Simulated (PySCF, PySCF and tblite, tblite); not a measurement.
# C5H7F3: a scan of pseudorotation, part 3 of 4

PySCF and tblite. Atoms count from 0. The steps go on from the part before.

## Step 13: Shieldings, coordinate held at 323.9: PBE0/pcSseg-1

What the job is given:

```
{"job": {"kind": "nmr", "xc": "PBE0", "basis": "pcSseg-1", "every": 2, "pop": false}, "charge": 0, "multiplicity": 1}
F      2.350486    -0.265725     0.658816
C      1.262195    -0.217104    -0.180370
C      0.215489    -1.259332     0.230104
C     -1.113779    -0.643143    -0.191513
C     -0.928360     0.845971     0.093303
F     -1.350848     1.159917     1.350133
F     -1.697213     1.616739    -0.726271
C      0.562468     1.146885    -0.082359
H      1.655451    -0.401895    -1.186269
H      0.254512    -1.371691     1.314928
H      0.392867    -2.229914    -0.227698
H     -1.285009    -0.764076    -1.261745
H     -1.965972    -1.043786     0.353922
H      0.935055     1.692982     0.784993
H      0.712708     1.758819    -0.970160
```

What it wrote:

```text
coarse grid: 13032 points
cycle   1  E = -493.5405896626  dE =  1.097e+00  |g| = 8.232e-01  |ddm| = 3.329e+00
cycle   2  E = -493.4439115804  dE =  9.668e-02  |g| = 1.178e+00  |ddm| = 1.202e+00
cycle   3  E = -493.6535580143  dE = -2.096e-01  |g| = 8.755e-02  |ddm| = 7.244e-01
cycle   4  E = -493.6549262949  dE = -1.368e-03  |g| = 3.909e-02  |ddm| = 8.745e-02
cycle   5  E = -493.6552672991  dE = -3.410e-04  |g| = 4.512e-03  |ddm| = 3.187e-02
cycle   6  E = -493.6552707187  dE = -3.420e-06  |g| = 2.115e-03  |ddm| = 4.610e-03
final grid: 128456 points
cycle   7  E = -493.7235576246  dE = -5.508e-05  |g| = 8.545e-03  |ddm| = 3.283e-02
cycle   8  E = -493.7235434625  dE =  1.416e-05  |g| = 1.254e-02  |ddm| = 1.492e-02
cycle   9  E = -493.7235731941  dE = -2.973e-05  |g| = 9.050e-04  |ddm| = 8.413e-03
cycle  10  E = -493.7235733290  dE = -1.348e-07  |g| = 2.883e-04  |ddm| = 8.668e-04
cycle  11  E = -493.7235733430  dE = -1.402e-08  |g| = 4.696e-05  |ddm| = 2.103e-04
cycle  12  E = -493.7235733434  dE = -4.115e-10  |g| = 1.773e-05  |ddm| = 4.764e-05
converged SCF energy = -493.7235733434

GIAO shielding tensors (ppm)
atom      isotropic    diamagn.    paramagn.     s11        s22        s33       span
  0 F      370.998     470.835     -99.836    354.486    377.858    380.651     26.165
  1 C       92.236     243.185    -150.949     50.686     81.645    144.378     93.692
  2 C      151.943     248.480     -96.537    125.405    154.903    175.523     50.118
  3 C      147.825     250.342    -102.517    123.833    141.989    177.654     53.821
  4 C       50.937     242.633    -191.696     42.895     53.603     56.314     13.419
  5 F      276.944     474.081    -197.136    204.734    280.609    345.490    140.756
  6 F      278.295     472.332    -194.037    168.798    321.502    344.585    175.787
  7 C      138.712     250.366    -111.654    115.664    134.382    166.090     50.426
  8 H       26.305      29.438      -3.133     23.546     26.323     29.047      5.500
  9 H       29.544      30.080      -0.536     26.245     28.126     34.262      8.016
 10 H       29.433      29.410       0.023     25.478     27.166     35.656     10.177
 11 H       29.801      30.495      -0.694     25.749     28.689     34.964      9.215
 12 H       29.364      29.343       0.021     25.825     27.450     34.818      8.992
 13 H       29.028      29.231      -0.203     25.604     28.454     33.025      7.421
 14 H       28.896      29.553      -0.657     24.965     28.451     33.271      8.306
```

It took 18 s on 1 thread of INTEL XEON PLATINUM 8581C at 2.10GHz, shared host; peak memory 0.79 GiB.

Key values: HOMO -9.16 eV, LUMO 0.99 eV; dipole 2.15 D.

## Step 14: Couplings, coordinate held at 359.9: B3LYP/pcJ-1+6-31G*

What the job is given:

```
{"job": {"kind": "j", "xc": "B3LYP", "basis": {"default": "6-31G*", "H": "pcJ-1", "F": "pcJ-1"}, "nuclei": ["H", "F"], "every": 4, "pop": false}, "charge": 0, "multiplicity": 1}
F      2.108284    -0.172077     1.039425
C      1.281340    -0.203036    -0.062136
C      0.202894    -1.285029     0.127364
C     -1.136635    -0.616109    -0.180076
C     -0.904521     0.854177     0.154012
F     -1.145873     1.105606     1.469238
F     -1.764211     1.671174    -0.516947
C      0.551516     1.137465    -0.211401
H      1.942649    -0.405779    -0.911141
H      0.234914    -1.601426     1.170874
H      0.379989    -2.154426    -0.501851
H     -1.380784    -0.681709    -1.240993
H     -1.959906    -1.028498     0.400197
H      0.982045     1.888032     0.450872
H      0.588679     1.502441    -1.236580
```

What it wrote:

```text
coarse grid: 13032 points
cycle   1  E = -494.1767382944  dE =  1.028e+00  |g| = 8.784e-01  |ddm| = 3.257e+00
cycle   2  E = -494.0489580631  dE =  1.278e-01  |g| = 1.311e+00  |ddm| = 1.246e+00
cycle   3  E = -494.3021062140  dE = -2.531e-01  |g| = 1.027e-01  |ddm| = 7.518e-01
cycle   4  E = -494.3040225695  dE = -1.916e-03  |g| = 4.692e-02  |ddm| = 1.162e-01
cycle   5  E = -494.3045218834  dE = -4.993e-04  |g| = 5.070e-03  |ddm| = 4.156e-02
cycle   6  E = -494.3045262498  dE = -4.366e-06  |g| = 2.463e-03  |ddm| = 5.739e-03
final grid: 128456 points
cycle   7  E = -494.2955731510  dE = -1.410e-04  |g| = 9.247e-03  |ddm| = 2.342e-02
cycle   8  E = -494.2955535866  dE =  1.956e-05  |g| = 1.436e-02  |ddm| = 1.477e-02
cycle   9  E = -494.2955879779  dE = -3.439e-05  |g| = 7.109e-04  |ddm| = 9.044e-03
cycle  10  E = -494.2955880433  dE = -6.540e-08  |g| = 3.799e-04  |ddm| = 7.700e-04
cycle  11  E = -494.2955880747  dE = -3.138e-08  |g| = 3.852e-05  |ddm| = 3.190e-04
cycle  12  E = -494.2955880750  dE = -2.982e-10  |g| = 1.274e-05  |ddm| = 4.608e-05
converged SCF energy = -494.2955880750

Indirect spin-spin couplings (Hz)
  i      j    bonds     total        FC       PSO       DSO        SD
  0 F    5 F    4     -1.964    -0.635    -1.351     0.030    -0.008
  0 F    6 F    4      2.271     3.401     0.195    -1.146    -0.179
  0 F    8 H    2     61.727    58.468     7.887    -0.771    -3.857
  0 F    9 H    3     37.844    37.845     0.020     0.900    -0.920
  0 F   10 H    3      7.617     7.381     1.600    -1.109    -0.255
  0 F   11 H    4      0.382     0.983     0.799    -1.403     0.004
  0 F   12 H    4     -0.711    -0.514     1.034    -1.088    -0.143
  0 F   13 H    3     29.011    28.571     0.336     0.815    -0.711
  0 F   14 H    3     24.398    25.390     0.801    -1.470    -0.323
  5 F    6 F    2    213.831    57.853    79.365    -0.251    76.864
  5 F    8 H    4      1.325     1.395     1.538    -1.549    -0.060
  5 F    9 H    4      0.392    -0.125     0.006     0.611    -0.099
  5 F   10 H    4     -0.604    -0.488     1.447    -1.441    -0.122
  5 F   11 H    3     24.223    25.852     0.362    -1.862    -0.129
  5 F   12 H    3     14.449    14.643    -0.146     0.537    -0.585
  5 F   13 H    3     18.272    18.697    -0.495     0.775    -0.704
  5 F   14 H    3     22.027    23.413     0.514    -1.763    -0.138
  6 F    8 H    4      1.226     1.568     0.837    -1.052    -0.128
  6 F    9 H    4     -0.770     0.152     0.496    -1.413    -0.005
  6 F   10 H    4      0.530     0.887     0.922    -1.267    -0.012
  6 F   11 H    3      9.906     9.404     0.628     0.584    -0.710
  6 F   12 H    3     -1.804    -1.487     0.296    -0.546    -0.066
  6 F   13 H    3     -1.898    -1.443     0.273    -0.655    -0.074
  6 F   14 H    3     10.921    10.803     0.208     0.692    -0.780
  8 H    9 H    3      4.122     4.834     1.380    -2.092         -
  8 H   10 H    3      9.689     9.494    -0.434     0.629         -
  8 H   11 H    4     -0.301    -0.211     0.055    -0.145         -
  8 H   12 H    4     -1.159    -0.591     1.244    -1.812         -
  8 H   13 H    3      0.696     1.200     0.932    -1.437         -
  8 H   14 H    3     10.189     9.951    -0.582     0.820         -
  9 H   10 H    2    -15.396   -15.060     1.593    -1.929         -
  9 H   11 H    3     13.636    14.450     1.545    -2.359         -
  9 H   12 H    3     10.467    10.299    -0.405     0.573         -
  9 H   13 H    4      0.731     1.055     0.681    -1.005         -
  9 H   14 H    4     -1.168    -0.548     1.326    -1.946         -
 10 H   11 H    3     11.089    10.969    -0.246     0.367         -
 10 H   12 H    3      0.445     0.826     0.714    -1.095         -
 10 H   13 H    4     -1.371    -0.763     1.368    -1.976         -
 11 H   12 H    2    -14.755   -14.438     1.533    -1.850         -
 11 H   13 H    4     -0.445     0.150     1.263    -1.858         -
 11 H   14 H    4      1.366     1.223    -0.491     0.634         -
 12 H   13 H    4      2.438     2.991     1.325    -1.878         -
 12 H   14 H    4     -0.394     0.196     1.287    -1.877         -
 13 H   14 H    2    -17.387   -17.099     1.388    -1.676         -
```

Wall time 36 s (1 thread of INTEL XEON PLATINUM 8581C at 2.10GHz, shared host); peak memory 0.92 GiB.

Key values: HOMO -8.73 eV, LUMO 0.76 eV; dipole 2.78 D.

## Step 15: Couplings, coordinate held at 72.1: B3LYP/pcJ-1+6-31G*

What the job is given:

```
{"job": {"kind": "j", "xc": "B3LYP", "basis": {"default": "6-31G*", "H": "pcJ-1", "F": "pcJ-1"}, "nuclei": ["H", "F"], "every": 4, "pop": false}, "charge": 0, "multiplicity": 1}
F      1.664342    -0.175606     1.417732
C      1.277358    -0.202192     0.093632
C      0.226331    -1.297653    -0.115539
C     -1.144485    -0.621573     0.033754
C     -0.882967     0.887892     0.087950
F     -1.185325     1.400143     1.310006
F     -1.699130     1.565877    -0.772439
C      0.587770     1.110376    -0.263196
H      2.197639    -0.370991    -0.474865
H      0.370805    -2.090129     0.616204
H      0.342794    -1.722941    -1.111643
H     -1.802986    -0.839485    -0.805225
H     -1.646029    -0.921727     0.953324
H      1.000835     1.948265     0.297280
H      0.666813     1.309684    -1.330922
```

What it wrote:

```text
coarse grid: 13032 points
cycle   1  E = -494.1760804438  dE =  1.024e+00  |g| = 8.838e-01  |ddm| = 3.255e+00
cycle   2  E = -494.0454834944  dE =  1.306e-01  |g| = 1.321e+00  |ddm| = 1.249e+00
cycle   3  E = -494.3033999005  dE = -2.579e-01  |g| = 1.004e-01  |ddm| = 7.504e-01
cycle   4  E = -494.3052070824  dE = -1.807e-03  |g| = 4.720e-02  |ddm| = 1.150e-01
cycle   5  E = -494.3057135756  dE = -5.065e-04  |g| = 5.015e-03  |ddm| = 4.188e-02
cycle   6  E = -494.3057179690  dE = -4.393e-06  |g| = 2.244e-03  |ddm| = 5.650e-03
final grid: 128456 points
cycle   7  E = -494.2956194847  dE = -1.398e-04  |g| = 8.936e-03  |ddm| = 2.442e-02
cycle   8  E = -494.2956017885  dE =  1.770e-05  |g| = 1.363e-02  |ddm| = 1.463e-02
cycle   9  E = -494.2956339434  dE = -3.215e-05  |g| = 7.964e-04  |ddm| = 8.826e-03
cycle  10  E = -494.2956340285  dE = -8.502e-08  |g| = 3.908e-04  |ddm| = 8.419e-04
cycle  11  E = -494.2956340614  dE = -3.291e-08  |g| = 4.409e-05  |ddm| = 3.372e-04
cycle  12  E = -494.2956340618  dE = -4.072e-10  |g| = 1.040e-05  |ddm| = 5.071e-05
converged SCF energy = -494.2956340618

Indirect spin-spin couplings (Hz)
  i      j    bonds     total        FC       PSO       DSO        SD
  0 F    5 F    4     -1.838     0.614    -3.108     0.304     0.351
  0 F    6 F    4      2.579     3.498     1.218    -1.175    -0.962
  0 F    8 H    2     58.477    55.501     7.529    -0.760    -3.793
  0 F    9 H    3     27.320    26.381     1.031     0.614    -0.706
  0 F   10 H    3     34.781    36.178     0.567    -1.712    -0.253
  0 F   11 H    4     -0.359    -0.138     1.407    -1.498    -0.129
  0 F   13 H    3     21.557    20.559     0.979     0.615    -0.596
  0 F   14 H    3     36.195    37.845     0.339    -1.737    -0.252
  5 F    6 F    2    219.249    63.654    78.027    -0.226    77.794
  5 F    8 H    4      0.944     1.051     1.460    -1.529    -0.039
  5 F    9 H    4     -0.462    -0.463     0.880    -0.688    -0.191
  5 F   10 H    4      1.259     1.658     1.111    -1.523     0.012
  5 F   11 H    3     12.279    13.217     0.654    -1.464    -0.128
  5 F   12 H    3     23.856    24.632    -0.787     0.969    -0.958
  5 F   13 H    3     16.427    16.932    -0.596     0.806    -0.714
  5 F   14 H    3     18.992    20.517     0.363    -1.725    -0.162
  6 F    8 H    4      1.557     1.856     0.946    -1.200    -0.045
  6 F    9 H    4      1.934     2.327     0.978    -1.480     0.109
  6 F   10 H    4     -0.724    -0.756     0.858    -0.616    -0.211
  6 F   11 H    3     19.055    19.656    -0.559     0.854    -0.896
  6 F   12 H    3      2.820     3.483     0.528    -1.099    -0.093
  6 F   13 H    3     -1.552    -1.080     0.337    -0.706    -0.103
  6 F   14 H    3     14.055    13.978     0.130     0.769    -0.822
  8 H    9 H    3     -0.076     0.303     0.735    -1.114         -
  8 H   10 H    3      6.494     6.312    -0.364     0.546         -
  8 H   12 H    4     -1.124    -0.528     1.303    -1.898         -
  8 H   13 H    3      0.047     0.369     0.563    -0.885         -
  8 H   14 H    3      5.862     5.724    -0.333     0.471         -
  9 H   10 H    2    -16.044   -15.700     1.679    -2.023         -
  9 H   11 H    3      2.987     3.546     1.031    -1.590         -
  9 H   12 H    3     12.680    12.442    -0.538     0.775         -
  9 H   13 H    4      2.193     2.721     1.261    -1.789         -
  9 H   14 H    4     -0.585    -0.001     1.247    -1.831         -
 10 H   11 H    3     14.501    14.264    -0.491     0.727         -
 10 H   12 H    3      7.657     8.365     1.339    -2.047         -
 10 H   13 H    4     -0.929    -0.353     1.243    -1.819         -
 10 H   14 H    4      0.728     0.662    -0.322     0.388         -
 11 H   12 H    2    -16.637   -16.338     1.473    -1.772         -
 11 H   13 H    4     -1.164    -0.547     1.381    -1.997         -
 11 H   14 H    4      0.719     0.837     0.134    -0.252         -
 12 H   13 H    4      1.171     1.646     1.116    -1.591         -
 12 H   14 H    4     -0.587     0.041     1.349    -1.978         -
 13 H   14 H    2    -16.725   -16.419     1.419    -1.726         -
```

It took 38 s on 1 thread of INTEL XEON PLATINUM 8581C at 2.10GHz, shared host; peak memory 0.93 GiB.

Key values: HOMO -8.77 eV, LUMO 0.79 eV; dipole 2.98 D.

## Step 16: Couplings, coordinate held at 143.9: B3LYP/pcJ-1+6-31G*

What the job is given:

```
{"job": {"kind": "j", "xc": "B3LYP", "basis": {"default": "6-31G*", "H": "pcJ-1", "F": "pcJ-1"}, "nuclei": ["H", "F"], "every": 4, "pop": false}, "charge": 0, "multiplicity": 1}
F      1.760582    -0.317640     1.336853
C      1.285266    -0.162965     0.048392
C      0.251793    -1.253665    -0.242113
C     -1.060857    -0.665673     0.270230
C     -0.954852     0.807826    -0.109962
F     -1.703359     1.606224     0.696276
F     -1.456058     1.022007    -1.363296
C      0.534289     1.168520    -0.061348
H      2.168041    -0.216949    -0.595541
H      0.516519    -2.183409     0.257163
H      0.198669    -1.424158    -1.317314
H     -1.944785    -1.126845    -0.165489
H     -1.117545    -0.730038     1.356981
H      0.733604     1.788714     0.812196
H      0.811901     1.720440    -0.957889
```

What it wrote:

```text
coarse grid: 13032 points
cycle   1  E = -494.1812574533  dE =  1.028e+00  |g| = 8.799e-01  |ddm| = 3.257e+00
cycle   2  E = -494.0522926334  dE =  1.290e-01  |g| = 1.313e+00  |ddm| = 1.235e+00
cycle   3  E = -494.3070266195  dE = -2.547e-01  |g| = 1.006e-01  |ddm| = 7.487e-01
cycle   4  E = -494.3088497740  dE = -1.823e-03  |g| = 4.697e-02  |ddm| = 1.153e-01
cycle   5  E = -494.3093491602  dE = -4.994e-04  |g| = 5.197e-03  |ddm| = 4.156e-02
cycle   6  E = -494.3093537794  dE = -4.619e-06  |g| = 2.333e-03  |ddm| = 5.879e-03
final grid: 128456 points
cycle   7  E = -494.2982348273  dE = -1.371e-04  |g| = 9.481e-03  |ddm| = 2.507e-02
cycle   8  E = -494.2982142353  dE =  2.059e-05  |g| = 1.462e-02  |ddm| = 1.547e-02
cycle   9  E = -494.2982509868  dE = -3.675e-05  |g| = 8.149e-04  |ddm| = 9.422e-03
cycle  10  E = -494.2982510787  dE = -9.188e-08  |g| = 3.920e-04  |ddm| = 8.449e-04
cycle  11  E = -494.2982511116  dE = -3.293e-08  |g| = 4.231e-05  |ddm| = 3.365e-04
cycle  12  E = -494.2982511119  dE = -3.113e-10  |g| = 1.571e-05  |ddm| = 4.523e-05
converged SCF energy = -494.2982511119

Indirect spin-spin couplings (Hz)
  i      j    bonds     total        FC       PSO       DSO        SD
  0 F    5 F    4     -1.262     0.141    -0.502    -0.469    -0.432
  0 F    6 F    4      8.967     9.196     1.983    -1.169    -1.043
  0 F    8 H    2     60.006    56.927     7.670    -0.780    -3.811
  0 F    9 H    3     20.399    19.178     1.330     0.444    -0.554
  0 F   10 H    3     36.263    37.909     0.383    -1.788    -0.241
  0 F   11 H    4     -0.870    -0.533     1.192    -1.374    -0.155
  0 F   12 H    4     -0.171    -0.276    -0.482     0.777    -0.190
  0 F   13 H    3     33.331    32.932     0.362     0.863    -0.826
  0 F   14 H    3     24.436    25.275     0.958    -1.482    -0.315
  5 F    6 F    2    217.337    60.207    79.778    -0.251    77.603
  5 F    8 H    4      2.321     2.704     0.985    -1.512     0.144
  5 F    9 H    4      1.183     1.540     0.969    -1.336     0.010
  5 F   10 H    4     -1.655    -0.668     0.447    -1.443     0.008
  5 F   11 H    3     -1.852    -1.574     0.364    -0.587    -0.055
  5 F   12 H    3     10.213     9.749     0.525     0.647    -0.707
  5 F   13 H    3     14.102    14.463    -0.411     0.863    -0.813
  5 F   14 H    3      0.555     1.108     0.508    -1.008    -0.053
  6 F    8 H    4      0.295     0.174     0.972    -0.679    -0.172
  6 F    9 H    4     -0.698    -0.587     1.374    -1.367    -0.119
  6 F   10 H    4      0.352    -0.289     0.013     0.724    -0.096
  6 F   11 H    3     15.569    15.830    -0.198     0.556    -0.619
  6 F   12 H    3     24.438    26.093     0.323    -1.820    -0.157
  6 F   13 H    3     14.439    15.522     0.602    -1.511    -0.174
  6 F   14 H    3     23.144    23.829    -0.696     0.905    -0.894
  8 H    9 H    3      0.175     0.497     0.620    -0.942         -
  8 H   10 H    3      5.451     5.316    -0.312     0.447         -
  8 H   11 H    4      0.403     0.938     1.216    -1.751         -
  8 H   12 H    4     -1.176    -0.571     1.281    -1.887         -
  8 H   13 H    3      0.295     0.802     0.936    -1.442         -
  8 H   14 H    3      7.712     7.514    -0.519     0.717         -
  9 H   10 H    2    -14.824   -14.459     1.667    -2.032         -
  9 H   11 H    3      0.304     0.610     0.548    -0.853         -
  9 H   12 H    3      8.570     8.483    -0.226     0.313         -
  9 H   13 H    4      2.392     2.895     1.173    -1.676         -
  9 H   14 H    4     -1.171    -0.585     1.284    -1.870         -
 10 H   11 H    3      8.245     8.165    -0.186     0.266         -
 10 H   12 H    3     14.749    15.606     1.633    -2.491         -
 10 H   13 H    4     -0.637    -0.028     1.290    -1.900         -
 10 H   14 H    4      0.366     0.423    -0.049    -0.009         -
 11 H   12 H    2    -14.528   -14.209     1.490    -1.809         -
 11 H   13 H    4     -1.102    -0.498     1.349    -1.953         -
 11 H   14 H    4      1.392     1.910     1.224    -1.743         -
 12 H   13 H    4      0.837     0.863    -0.123     0.097         -
 12 H   14 H    4     -0.433     0.195     1.326    -1.954         -
 13 H   14 H    2    -18.056   -17.771     1.365    -1.650         -
```

Wall time 37 s (1 thread of INTEL XEON PLATINUM 8581C at 2.10GHz, shared host); peak memory 0.95 GiB.

Key values: HOMO -8.82 eV, LUMO 1.05 eV; dipole 1.97 D.

(Part 3 of 4 ends here.)

Hardware used for the timed runs behind this: one thread of Intel Xeon Platinum 8581C. The machines were shared with other jobs.
